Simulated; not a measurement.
# Ge5Br: one candidate of a structure search, part 2 of 4

The task: take a trial cell of Ge5Br to zero force and stress.

DFT PBE, scalar-relativistic, plane waves, PAW. The steps go on from the part before.

## Step 3: A loose first relaxation

input.yaml: that of step 2 with these lines changed.

```diff
@@ -25 +25,6 @@
   eigenvalues: true
+relax:
+  adjacent_minimum: "off"
+  f_tol: 0.04
+  max_steps: 70
+  cell: { stress_tol: 0.4 }
```

Launch:

```console
> dft run input.yaml --threads 1 --pin off --max-ram 2560MiB --backend cpu --events-out ev --progress --plain --runs-dir out
```

The log of the run:

```text
Warning: RAYON_NUM_THREADS=1 ignored (pool sized by the plan → 1); use --threads N
Engine: dft, x86_64-unknown-linux-gnu
Pseudopotentials: kind: paw
Pseudopotential: Ge, paw, valence charge 14, recommended cutoff 420 eV (normal), Ge.paw
Pseudopotential: Br, paw, valence charge 7, recommended cutoff 420 eV (normal), Br.paw
Functional definition: PBE
  parameter kappa = 0.804
  parameter beta = 0.06672455060314922
  exchange = pbe_x(kappa = kappa, mu = beta*pi^2/3)
  correlation = pbe_c(beta = beta)
Crystal: 6 atoms, lattice volume = 269.965 Å³
Basis set: ecut = 420 eV, 5215 PW (Γ), exchange–correlation on 80×80×128 points (8 copies of the dense FFT grid, shifted against one another)
Bands: 47, of which v1, the nominal top of the filled ones, is band 39 counted from 1 (38 counted from 0)
Symmetry: 6 space group operations
Space group: P3m1 (ITA 156), of the structure as read, at distance tolerance 6.5e-5 Å
k-points: 6 of 18 (time reversal used)
Non-local potential: Ge, projectors of the file, l = 0: 2, l = 1: 2, l = 2: 3, l = 3: 1
Non-local potential: Br, projectors of the file, l = 0: 2, l = 1: 2, l = 2: 2
PAW form: soft (Blöchl's): semilocal exchange-correlation on the pseudo side does not see the compensation charge
PAW one-centre angular grid: Ge, 590 points (default); XC on 64 Gauss nodes
PAW one-centre angular grid: Br, 110 points (default); XC on 64 Gauss nodes
Initial density: superposition of atomic densities (neutral atoms: chi_scale 0, normalization atom), corrected by the library's trained network
Initial wavefunctions: pseudopotential atomic-orbital guess
Functional: x = pbe(κ = 0.804, μ = 0.2195149727645171), c = pbe(β = 0.06672455060314922)
SCF iter   1: F=—  HF=-24176.211983 eV  |F-HF|=—  |Δ(HF+E_count)|=         —  Δρ=2.13e-2  dr2=4.38e0  ethr=1.77e-3  ⟨swp⟩=11.5  Hψ=1697  notcnv=0  defer=1
preconditioner: auto → LDOS  [metal: Δε(μ)=0.005 eV  Ē_g=9.461 eV  σ=0.100 eV  W_gap=0.03  n_scr=42 (ndim 8)  ℏωp=11.3 eV  f_vac=0.468  D(μ)=13.50/eV (n_scr^D=122)  β→1.0]
SCF iter   2: F=—  HF=-24175.936427 eV  |F-HF|=—  |Δ(HF+E_count)|=   2.76e-1  Δρ=1.76e-2  dr2=1.51e0  ethr=1.77e-3  ⟨swp⟩=4.5  Hψ=661  notcnv=0  defer=17
SCF iter   3: F=—  HF=-24175.680191 eV  |F-HF|=—  |Δ(HF+E_count)|=   2.56e-1  Δρ=5.50e-3  dr2=2.03e-1  ethr=1.77e-3  ⟨swp⟩=3.8  Hψ=567  notcnv=0  defer=17
SCF iter   4: F=—  HF=-24175.652937 eV  |F-HF|=—  |Δ(HF+E_count)|=   2.73e-2  Δρ=3.28e-3  dr2=7.62e-2  ethr=2.63e-4  ⟨swp⟩=2.8  Hψ=615  notcnv=0  defer=17
SCF iter   5: F=—  HF=-24175.645271 eV  |F-HF|=—  |Δ(HF+E_count)|=   7.67e-3  Δρ=1.64e-3  dr2=1.14e-2  ethr=9.90e-5  ⟨swp⟩=2.3  Hψ=531  notcnv=0  defer=17
SCF iter   6: F=—  HF=-24175.645226 eV  |F-HF|=—  |Δ(HF+E_count)|=   4.44e-5  Δρ=6.19e-4  dr2=3.80e-3  ethr=1.48e-5  ⟨swp⟩=2.2  Hψ=525  notcnv=0  defer=17
SCF iter   7: F=—  HF=-24175.645057 eV  |F-HF|=—  |Δ(HF+E_count)|=   1.69e-4  Δρ=2.65e-4  dr2=9.96e-4  ethr=4.93e-6  ⟨swp⟩=2.2  Hψ=323  notcnv=0  defer=17
SCF iter   8: F=—  HF=-24175.645040 eV  |F-HF|=—  |Δ(HF+E_count)|=   1.70e-5  Δρ=1.61e-4  dr2=3.91e-4  ethr=1.29e-6  ⟨swp⟩=2.0  Hψ=334  notcnv=0  defer=17
SCF iter   9: F=—  HF=-24175.645007 eV  |F-HF|=—  |Δ(HF+E_count)|=   3.25e-5  Δρ=9.46e-5  dr2=1.17e-4  ethr=5.08e-7  ⟨swp⟩=2.0  Hψ=348  notcnv=0  defer=17
SCF iter  10: F=—  HF=-24175.644992 eV  |F-HF|=—  |Δ(HF+E_count)|=   1.50e-5  Δρ=4.69e-5  dr2=2.01e-5  ethr=1.52e-7  ⟨swp⟩=2.0  Hψ=390  notcnv=0  defer=17
SCF iter  11: F=—  HF=-24175.645026 eV  |F-HF|=—  |Δ(HF+E_count)|=   3.31e-5  Δρ=2.63e-5  dr2=4.04e-6  ethr=2.61e-8  ⟨swp⟩=2.8  Hψ=511  notcnv=0  defer=17
SCF iter  12: F=—  HF=-24175.645026 eV  |F-HF|=—  |Δ(HF+E_count)|=   6.74e-8  Δρ=1.92e-5  dr2=2.16e-6  ethr=5.25e-9  ⟨swp⟩=2.2  Hψ=424  notcnv=0  defer=17
SCF iter  13: F=—  HF=-24175.645025 eV  |F-HF|=—  |Δ(HF+E_count)|=   1.89e-7  Δρ=1.39e-5  dr2=1.15e-6  ethr=2.81e-9  ⟨swp⟩=2.0  Hψ=432  notcnv=0  defer=17
SCF iter  14: F=—  HF=-24175.645025 eV  |F-HF|=—  |Δ(HF+E_count)|=   1.87e-7  Δρ=7.26e-6  dr2=3.48e-7  ethr=1.49e-9  ⟨swp⟩=2.3  Hψ=512  notcnv=0  defer=17
SCF iter  15: F=-24175.645025 eV  HF=-24175.645025 eV  |F-HF|=2.11e-8  |Δ(HF+E_count)|=   7.38e-8  Δρ=3.76e-6  dr2=6.26e-8  ethr=1.30e-10  ⟨swp⟩=15.8  Hψ=1714  notcnv=0
SCF 1 converged in 15 iterations: F = -24175.645025 eV  dr2 = 6.26e-8
relax step   1: F+E_penalty+E_count = -24175.64502507 eV  Δ(F+E_penalty+E_count) = +0.000e0 eV  max|allowed force component| = 1.306e2 eV/Å  Δτ_max = 0.0000 Å  P = +88.517 GPa  Ω = 269.965 Å³  (15 SCF iters, dr2 threshold 1.00e-7 eV, accepted)
Crystal: 6 atoms, lattice volume = 274.972 Å³
Basis set: ecut = 420 eV, 5383 PW (Γ), exchange–correlation on 80×80×128 points (8 copies of the dense FFT grid, shifted against one another)
Initial density: handed on by an earlier stage of this run
Initial wavefunctions: those handed on with the density
SCF iter   1: F=—  HF=-24230.487437 eV  |F-HF|=—  |Δ(HF+E_count)|=         —  Δρ=2.35e-2  dr2=4.47e0  ethr=3.10e-3  ⟨swp⟩=9.0  Hψ=1358  notcnv=0  defer=4
preconditioner: auto → LDOS  [insulator: Δε(μ)=0.152 eV  Ē_g=21.859 eV  σ=0.100 eV  W_gap=0.50  n_scr=42 (ndim 8)  ℏωp=19.6 eV  f_vac=0.447  D(μ)=9.99/eV (n_scr^D=84)  ε∞_Penn≈1.8  β→1.0]
SCF iter   2: F=—  HF=-24230.409636 eV  |F-HF|=—  |Δ(HF+E_count)|=   7.78e-2  Δρ=1.05e-2  dr2=4.78e-1  ethr=3.10e-3  ⟨swp⟩=3.0  Hψ=616  notcnv=0  defer=20
SCF iter   3: F=—  HF=-24230.228743 eV  |F-HF|=—  |Δ(HF+E_count)|=   1.81e-1  Δρ=4.78e-3  dr2=1.05e-1  ethr=6.21e-4  ⟨swp⟩=3.0  Hψ=540  notcnv=0  defer=20
SCF iter   4: F=—  HF=-24230.200516 eV  |F-HF|=—  |Δ(HF+E_count)|=   2.82e-2  Δρ=1.99e-3  dr2=3.80e-2  ethr=1.36e-4  ⟨swp⟩=2.0  Hψ=521  notcnv=0  defer=20
SCF iter   5: F=—  HF=-24230.201345 eV  |F-HF|=—  |Δ(HF+E_count)|=   8.29e-4  Δρ=1.07e-3  dr2=4.65e-3  ethr=4.93e-5  ⟨swp⟩=2.0  Hψ=399  notcnv=0  defer=20
SCF iter   6: F=—  HF=-24230.202265 eV  |F-HF|=—  |Δ(HF+E_count)|=   9.20e-4  Δρ=5.22e-4  dr2=1.65e-3  ethr=6.05e-6  ⟨swp⟩=2.0  Hψ=394  notcnv=0  defer=20
SCF iter   7: F=—  HF=-24230.202397 eV  |F-HF|=—  |Δ(HF+E_count)|=   1.32e-4  Δρ=2.96e-4  dr2=3.05e-4  ethr=2.15e-6  ⟨swp⟩=2.0  Hψ=309  notcnv=0  defer=20
SCF iter   8: F=—  HF=-24230.202785 eV  |F-HF|=—  |Δ(HF+E_count)|=   3.88e-4  Δρ=1.47e-4  dr2=9.02e-5  ethr=3.96e-7  ⟨swp⟩=2.0  Hψ=342  notcnv=0  defer=20
SCF iter   9: F=—  HF=-24230.202842 eV  |F-HF|=—  |Δ(HF+E_count)|=   5.65e-5  Δρ=5.20e-5  dr2=2.33e-5  ethr=1.17e-7  ⟨swp⟩=2.0  Hψ=353  notcnv=0  defer=20
SCF iter  10: F=—  HF=-24230.202842 eV  |F-HF|=—  |Δ(HF+E_count)|=   7.26e-7  Δρ=1.91e-5  dr2=2.32e-6  ethr=3.02e-8  ⟨swp⟩=2.0  Hψ=330  notcnv=0  defer=20
SCF iter  11: F=-24230.202843 eV  HF=-24230.202843 eV  |F-HF|=9.39e-8  |Δ(HF+E_count)|=   4.34e-7  Δρ=8.76e-6  dr2=2.04e-7  ethr=7.79e-10  ⟨swp⟩=14.8  Hψ=1507  notcnv=0
SCF 2 converged in 11 iterations: F = -24230.202843 eV  dr2 = 2.04e-7
relax step   2: F+E_penalty+E_count = -24230.20284278 eV  Δ(F+E_penalty+E_count) = -5.456e1 eV  max|allowed force component| = 4.133e1 eV/Å  Δτ_max = 0.1951 Å  P = +34.006 GPa  Ω = 274.972 Å³  energy of the carried Pulay correction = -8.437e-3 eV  (11 SCF iters, dr2 threshold 6.00e-7 eV, accepted)
Crystal: 6 atoms, lattice volume = 292.474 Å³
Basis set: ecut = 420 eV, 5673 PW (Γ), exchange–correlation on 80×80×128 points (8 copies of the dense FFT grid, shifted against one another)
iter 1 solved again at ethr=2.13e-3 eV; its pass at ethr=3.10e-3 eV (dr2=1.64e0 eV) is discarded
SCF iter   1: F=—  HF=-24241.604157 eV  |F-HF|=—  |Δ(HF+E_count)|=         —  Δρ=1.10e-2  dr2=1.66e0  ethr=2.13e-3  ⟨swp⟩=1.8  Hψ=1510  notcnv=0
preconditioner: auto → LDOS  [metal: Δε(μ)=0.008 eV  Ē_g=21.047 eV  σ=0.100 eV  W_gap=0.05  n_scr=42 (ndim 8)  ℏωp=19.1 eV  f_vac=0.443  D(μ)=10.37/eV (n_scr^D=84)  β→1.0]
SCF iter   2: F=—  HF=-24241.487359 eV  |F-HF|=—  |Δ(HF+E_count)|=   1.17e-1  Δρ=5.46e-3  dr2=1.87e-1  ethr=2.13e-3  ⟨swp⟩=3.0  Hψ=442  notcnv=0
SCF iter   3: F=—  HF=-24241.472415 eV  |F-HF|=—  |Δ(HF+E_count)|=   1.49e-2  Δρ=3.01e-3  dr2=6.11e-2  ethr=2.42e-4  ⟨swp⟩=2.2  Hψ=585  notcnv=0  defer=9
SCF iter   4: F=—  HF=-24241.456133 eV  |F-HF|=—  |Δ(HF+E_count)|=   1.63e-2  Δρ=7.82e-4  dr2=3.06e-3  ethr=7.93e-5  ⟨swp⟩=2.0  Hψ=562  notcnv=0  defer=15
SCF iter   5: F=—  HF=-24241.456666 eV  |F-HF|=—  |Δ(HF+E_count)|=   5.34e-4  Δρ=4.09e-4  dr2=7.35e-4  ethr=3.98e-6  ⟨swp⟩=2.0  Hψ=488  notcnv=0  defer=15
SCF iter   6: F=—  HF=-24241.456698 eV  |F-HF|=—  |Δ(HF+E_count)|=   3.16e-5  Δρ=1.95e-4  dr2=1.19e-4  ethr=9.54e-7  ⟨swp⟩=2.0  Hψ=502  notcnv=0  defer=15
SCF iter   7: F=—  HF=-24241.456908 eV  |F-HF|=—  |Δ(HF+E_count)|=   2.10e-4  Δρ=8.33e-5  dr2=3.05e-5  ethr=1.54e-7  ⟨swp⟩=2.2  Hψ=377  notcnv=0  defer=15
SCF iter   8: F=—  HF=-24241.456919 eV  |F-HF|=—  |Δ(HF+E_count)|=   1.08e-5  Δρ=2.85e-5  dr2=7.33e-6  ethr=3.96e-8  ⟨swp⟩=2.8  Hψ=502  notcnv=0  defer=15
SCF iter   9: F=-24241.456919 eV  HF=-24241.456919 eV  |F-HF|=1.16e-7  |Δ(HF+E_count)|=   2.27e-7  Δρ=9.95e-6  dr2=3.03e-7  ethr=7.79e-10  ⟨swp⟩=10.5  Hψ=1445  notcnv=0
SCF 3 converged in 9 iterations: F = -24241.456919 eV  dr2 = 3.03e-7
relax step   3: F+E_penalty+E_count = -24241.45691905 eV  Δ(F+E_penalty+E_count) = -1.125e1 eV  max|allowed force component| = 2.320e1 eV/Å  Δτ_max = 0.0649 Å  P = +18.231 GPa  Ω = 292.474 Å³  energy of the carried Pulay correction = -3.675e-2 eV  (9 SCF iters, dr2 threshold 6.00e-7 eV, accepted)
[... from here on, the SCF cycles and remarks between the steps are left out ...]
relax step   4: F+E_penalty+E_count = -24248.59471412 eV  Δ(F+E_penalty+E_count) = -7.138e0 eV  max|allowed force component| = 1.071e1 eV/Å  Δτ_max = 0.1940 Å  P = +8.109 GPa  Ω = 307.887 Å³  energy of the carried Pulay correction = -6.027e-2 eV  (12 SCF iters, dr2 threshold 6.00e-7 eV, accepted)
relax step   5: F+E_penalty+E_count = -24251.58735171 eV  Δ(F+E_penalty+E_count) = -2.993e0 eV  max|allowed force component| = 5.233e0 eV/Å  Δτ_max = 0.1943 Å  P = +3.557 GPa  Ω = 316.787 Å³  energy of the carried Pulay correction = -7.329e-2 eV  (11 SCF iters, dr2 threshold 6.00e-7 eV, accepted)
relax step   6: F+E_penalty+E_count = -24252.86649306 eV  Δ(F+E_penalty+E_count) = -1.279e0 eV  max|allowed force component| = 2.432e0 eV/Å  Δτ_max = 0.1931 Å  P = +1.436 GPa  Ω = 324.078 Å³  energy of the carried Pulay correction = -8.368e-2 eV  (10 SCF iters, dr2 threshold 6.00e-7 eV, accepted)
relax step   7: F+E_penalty+E_count = -24253.30206346 eV  Δ(F+E_penalty+E_count) = -4.356e-1 eV  max|allowed force component| = 1.065e0 eV/Å  Δτ_max = 0.1939 Å  P = +0.492 GPa  Ω = 345.654 Å³  energy of the carried Pulay correction = -1.130e-1 eV  (9 SCF iters, dr2 threshold 6.00e-7 eV, accepted)
relax step   8: F+E_penalty+E_count = -24253.44909884 eV  Δ(F+E_penalty+E_count) = -1.470e-1 eV  max|allowed force component| = 3.604e-1 eV/Å  Δτ_max = 0.1935 Å  P = -0.206 GPa  Ω = 372.409 Å³  energy of the carried Pulay correction = -1.466e-1 eV  (9 SCF iters, dr2 threshold 6.00e-7 eV, accepted)
relax step   9: F+E_penalty+E_count = -24253.51135851 eV  Δ(F+E_penalty+E_count) = -6.226e-2 eV  max|allowed force component| = 3.715e-1 eV/Å  Δτ_max = 0.2000 Å  P = +0.282 GPa  Ω = 345.210 Å³  energy of the carried Pulay correction = -1.124e-1 eV  (9 SCF iters, dr2 threshold 6.00e-7 eV, accepted)
relax step  10: F+E_penalty+E_count = -24253.52224361 eV  Δ(F+E_penalty+E_count) = -1.089e-2 eV  max|allowed force component| = 4.028e-2 eV/Å  Δτ_max = 0.0340 Å  P = +0.050 GPa  Ω = 346.399 Å³  energy of the carried Pulay correction = -1.140e-1 eV  (7 SCF iters, dr2 threshold 6.00e-7 eV, accepted)
relax step  11: F+E_penalty+E_count = -24253.52576296 eV  Δ(F+E_penalty+E_count) = -3.519e-3 eV  max|allowed force component| = 1.999e-2 eV/Å  Δτ_max = 0.0349 Å  P = -0.027 GPa  Ω = 344.350 Å³  energy of the carried Pulay correction = -1.113e-1 eV  (8 SCF iters, dr2 threshold 1.01e-7 eV, accepted)
Basis set: ecut = 420 eV, 6763 PW (Γ), exchange–correlation on 90×90×128 points (8 copies of the dense FFT grid, shifted against one another)
Initial wavefunctions: pseudopotential atomic-orbital guess (no wavefunctions were taken with the density)
iter 1 solved again at ethr=1.01e-5 eV; its pass at ethr=3.10e-3 eV (dr2=7.80e-3 eV) is discarded
SCF iter   1: F=—  HF=-24253.296385 eV  |F-HF|=—  |Δ(HF+E_count)|=         —  Δρ=3.11e-3  dr2=6.18e-3  ethr=1.01e-5  ⟨swp⟩=2.8  Hψ=1663  notcnv=0
preconditioner: auto → LDOS  [metal: Δε(μ)=0.026 eV  Ē_g=6.787 eV  σ=0.100 eV  W_gap=0.14  n_scr=54 (ndim 8)  ℏωp=10.0 eV  f_vac=0.459  D(μ)=8.78/eV (n_scr^D=54)  β→1.0]
SCF iter   2: F=—  HF=-24253.564175 eV  |F-HF|=—  |Δ(HF+E_count)|=   2.68e-1  Δρ=4.97e-4  dr2=3.09e-3  ethr=8.02e-6  ⟨swp⟩=3.2  Hψ=672  notcnv=0  defer=2
SCF iter   3: F=—  HF=-24253.558520 eV  |F-HF|=—  |Δ(HF+E_count)|=   5.66e-3  Δρ=2.78e-4  dr2=5.86e-4  ethr=4.02e-6  ⟨swp⟩=2.0  Hψ=550  notcnv=0  defer=2
SCF iter   4: F=—  HF=-24253.561012 eV  |F-HF|=—  |Δ(HF+E_count)|=   2.49e-3  Δρ=2.00e-4  dr2=3.08e-4  ethr=7.61e-7  ⟨swp⟩=3.0  Hψ=515  notcnv=0  defer=2
SCF iter   5: F=—  HF=-24253.563907 eV  |F-HF|=—  |Δ(HF+E_count)|=   2.89e-3  Δρ=6.32e-5  dr2=5.83e-5  ethr=4.00e-7  ⟨swp⟩=3.0  Hψ=569  notcnv=0  defer=2
SCF iter   6: F=—  HF=-24253.563988 eV  |F-HF|=—  |Δ(HF+E_count)|=   8.08e-5  Δρ=2.05e-5  dr2=2.58e-6  ethr=7.57e-8  ⟨swp⟩=3.0  Hψ=514  notcnv=0  defer=2
SCF iter   7: F=—  HF=-24253.564021 eV  |F-HF|=—  |Δ(HF+E_count)|=   3.36e-5  Δρ=7.52e-6  dr2=7.75e-7  ethr=3.35e-9  ⟨swp⟩=2.0  Hψ=401  notcnv=0  defer=2
SCF iter   8: F=—  HF=-24253.564022 eV  |F-HF|=—  |Δ(HF+E_count)|=   9.36e-7  Δρ=2.45e-6  dr2=6.13e-8  ethr=1.01e-9  ⟨swp⟩=2.0  Hψ=395  notcnv=0  defer=2
SCF iter   9: F=—  HF=-24253.564022 eV  |F-HF|=—  |Δ(HF+E_count)|=   1.00e-7  Δρ=8.38e-7  dr2=7.15e-9  ethr=7.96e-11  ⟨swp⟩=2.0  Hψ=471  notcnv=0  defer=2
SCF iter  10: F=-24253.564022 eV  HF=-24253.564022 eV  |F-HF|=9.30e-9  |Δ(HF+E_count)|=   9.58e-9  Δρ=5.14e-7  dr2=3.09e-9  ethr=4.99e-12  ⟨swp⟩=10.2  Hψ=1023  notcnv=0
SCF 12 converged in 10 iterations: F = -24253.564022 eV  dr2 = 3.09e-9
relax step  12: F+E_penalty+E_count = -24253.56402243 eV  Δ(F+E_penalty+E_count) = -3.826e-2 eV  max|allowed force component| = 2.197e-2 eV/Å  Δτ_max = 0.0000 Å  P = +0.003 GPa  Ω = 344.350 Å³  stress off target by 1.28e-1 GPa  SCF on the basis re-selected at this cell (its energy is not comparable with the rows above)  (10 SCF iters)
basis re-selected at this cell: Δ(F+E_penalty+E_count) = -3.826e-2 eV, ΔP = +0.030 GPa vs the last step (what re-selecting the basis moved, of the pressure what is left beyond the Pulay correction that the steps carried, after the strain that the cell walked since its last selection, with what the two solves' SCF thresholds leave and, on support functions, any second-order correction that the steps lacked; it is no measure of the basis error at this ecutwfc). The dense FFT grid was sized anew with the basis: this SCF ran on 45×45×64 points, the steps before it on 40×40×64, so part of this shift can come from that change (see relax.cell in the input reference). This SCF's stress stands 1.28e-1 GPa from its target on what of the cell is left free (relax.cell.stress_tol is 4.00e-1 GPa) and its largest allowed force component is 2.20e-2 eV/Å (relax.f_tol is 4.00e-2 eV/Å): within both
SCF converged after 10 iterations
Free energy (F): -24253.564022 eV
Harris-Foulkes:  -24253.564022 eV  (|F-HF|=9.30e-9)
Internal energy: -24253.520661 eV  (E = F + TS)
E sigma→0 (E₀):  -24253.542342 eV
Entropy (-TS):   -0.043361 eV (-7.227 meV/atom)
Fermi energy:    0.493004 eV
--- Per-component energies (eV) ---
  E_band       = -1346.068972
  E_kinetic    = 678.511602
  E_local      = -20796.364048  (includes V_loc(G=0)·N_el)
  E_nonlocal   = 2149.152902
  E_hartree    = 9293.969136
  E_xc         = -635.034509
  E_vxc        = -415.833079  (∫ρ·V_xc dr)
  E_paw        = -12331.416874  (= ΣΔE_a)
  E_vpaw       = -1549.473864  (= ΣTr[D̂ρ^β])
  E_aug_tail   = 0.001508  (compensation charges beyond the density's cutoff)
  E_ewald      = -2612.340378
  E_smearing   = -0.043361  (= −TS)
  E_closure    = 0.000000  (closes the sum)
  Σ components = -24253.564022   (vs F -24253.564022, Δ=0.00e0)
--- Forces (eV/Å), atoms counted from 1 ---
  atom   1  Ge     0.00000000     0.00000000     0.02197656
  atom   2  Ge    -0.00097108     0.00056065    -0.00511211
  atom   3  Ge    -0.00000000    -0.00112130    -0.00511211
  atom   4  Ge     0.00097108     0.00056065    -0.00511211
  atom   5  Ge     0.00000000     0.00000000    -0.00590951
  atom   6  Br    -0.00000000    -0.00000000    -0.00068216
  max |Σ_I F_I| component: 4.85e-5 eV/Å
--- Stress (GPa, compression-positive) ---
        0.068463      -0.000000      -0.000000
       -0.000000       0.068463      -0.000000
       -0.000000      -0.000000      -0.128176
  P = ⅓ Tr σ = 0.0029 GPa (0.029 kbar)
--- Band table (eV; the first three rows and the last of 6) ---
  k-point 0: bands = ["-24.4917", "-24.4790", "-24.4324", "-24.4324", "-24.4143", "-24.3984", "-24.3984", "-24.3684", "-24.3684", "-24.3420", "-24.3407", "-24.3407", "-24.3374", "-24.3374", "-24.3259", "-24.3050", "-24.3050", "-24.2603", "-24.2603", "-24.1742", "-24.1742", "-24.1539", "-24.1145", "-24.1145", "-24.1143", "-14.3939", "-10.7492", "-8.7096", "-6.6344", "-6.6344", "-6.4017", "-2.9797", "-2.6332", "-2.6332", "-2.0437", "-1.4774", "-1.4774", "0.5719", "0.5719", "0.9460", "2.1434", "2.1434", "2.3072", "4.0805", "4.6185", "4.6185", "5.1357"]
  k-point 1: bands = ["-24.4917", "-24.4790", "-24.4324", "-24.4324", "-24.4143", "-24.3984", "-24.3984", "-24.3684", "-24.3684", "-24.3420", "-24.3407", "-24.3407", "-24.3374", "-24.3374", "-24.3259", "-24.3050", "-24.3050", "-24.2603", "-24.2603", "-24.1742", "-24.1742", "-24.1539", "-24.1145", "-24.1145", "-24.1143", "-14.3938", "-10.7508", "-8.7021", "-6.6342", "-6.6342", "-6.4201", "-2.9723", "-2.6398", "-2.6398", "-1.9407", "-1.4688", "-1.4688", "0.5842", "0.5842", "0.6360", "2.1114", "2.1114", "2.2587", "4.6062", "4.6778", "4.6778", "5.0881"]
  k-point 2: bands = ["-24.5125", "-24.4716", "-24.4408", "-24.4323", "-24.4205", "-24.3958", "-24.3800", "-24.3630", "-24.3558", "-24.3419", "-24.3410", "-24.3386", "-24.3384", "-24.3348", "-24.3262", "-24.3072", "-24.3039", "-24.2603", "-24.2437", "-24.2000", "-24.1750", "-24.1395", "-24.1338", "-24.1153", "-24.1117", "-14.3912", "-10.4509", "-9.3451", "-7.2089", "-6.7218", "-5.0722", "-3.3124", "-2.4949", "-2.4688", "-1.9026", "-1.2808", "-0.9378", "0.1946", "0.4733", "1.0612", "1.3407", "2.0812", "2.1509", "2.8566", "3.7609", "4.8929", "5.1180"]
  k-point 5: bands = ["-24.5204", "-24.4645", "-24.4485", "-24.4385", "-24.4146", "-24.3927", "-24.3764", "-24.3632", "-24.3526", "-24.3413", "-24.3412", "-24.3379", "-24.3372", "-24.3311", "-24.3279", "-24.3081", "-24.3021", "-24.2608", "-24.2267", "-24.2133", "-24.1722", "-24.1566", "-24.1279", "-24.1172", "-24.1108", "-14.3899", "-9.9868", "-9.9511", "-7.2673", "-6.8272", "-4.2885", "-3.7163", "-2.4724", "-2.2096", "-2.0695", "-1.2041", "-0.4188", "-0.0769", "0.0179", "1.3806", "1.5485", "1.6719", "2.0949", "2.7333", "2.7986", "4.9003", "4.9388"]
--- Relaxed structure (11 steps of the walk, 11 accepted, 1 SCFs on fresh bases) ---
  F+E_penalty+E_count = -24253.56402243 eV   max|allowed force component| = 2.197e-2 eV/Å   (the final SCF, on the basis selected at the relaxed cell)
  cell:  # Å, volume = 344.3496 Å³
    - [6.479475408866796, 4.340179757128806e-33, 3.1394763486854345e-17]
    - [-3.239737704433398, 5.611390307275208, -1.56973817434272e-17]
    - [4.919176191810255e-17, -5.042649451230271e-32, 9.470856229820688]
  atoms:
    - { symbol: Ge, position: [0.6666666666666667, 0.33333333333333337, 1.0762326051494757] }
    - { symbol: Ge, position: [0.462700328948923, 0.5372996710510771, 0.18067247824515018] }
    - { symbol: Ge, position: [0.46270032894892293, 0.9254006578978459, 0.18067247824515018] }
    - { symbol: Ge, position: [0.0745993421021541, 0.5372996710510771, 0.18067247824515018] }
    - { symbol: Ge, position: [0.6666666666666667, 0.33333333333333337, 0.8280556975477942] }
    - { symbol: Br, position: [0.33333333333333337, 0.6666666666666667, 0.4464608925672798] }
```

It took 1.7 min on 1 thread of Intel Xeon Platinum 8259CL at 2.50GHz (Skylake/Cascade Lake), shared host; peak memory 0.56 GiB.

Step by step:

```
step  energy from step 1 (eV/cell)  largest force component (eV/Å)  pressure (GPa)  volume (Å³)
   1                        0.0000                        130.6192           88.52       269.97
   2                      -54.5578                         41.3253           34.01       274.97
   3                      -65.8119                         23.1977           18.23       292.47
   4                      -72.9497                         10.7086            8.11       307.89
   5                      -75.9423                          5.2332            3.56       316.79
   6                      -77.2215                          2.4316            1.44       324.08
   7                      -77.6570                          1.0652            0.49       345.65
   8                      -77.8041                          0.3604           -0.21       372.41
   9                      -77.8663                          0.3715            0.28       345.21
  10                      -77.8772                          0.0403            0.05       346.40
  11                      -77.8807                          0.0200           -0.03       344.35
  12                      -77.9190                          0.0220            0.00       344.35
```

Step 1 is the start. Step 12 repeats the geometry before it on a plane-wave basis chosen anew for that cell, so its energy need not be comparable with the rows above.

|  | before | after | change |
| --- | --- | --- | --- |
| a (Å) | 5.838 | 6.479 | +11.0 % |
| b (Å) | 5.838 | 6.479 | +11.0 % |
| c (Å) | 9.147 | 9.471 | +3.5 % |
| volume (Å³/atom) | 44.99 | 57.39 | +27.6 % |
| shortest distance (Å) | 1.253 | 2.350 | +87.6 % |
| space group (0.01 Å) | P3m1 | P3m1 | same |


Forces and stress were held to the start's 6 operations: a distortion of lower symmetry was not tested.

(Continued in part 3 of 4.)
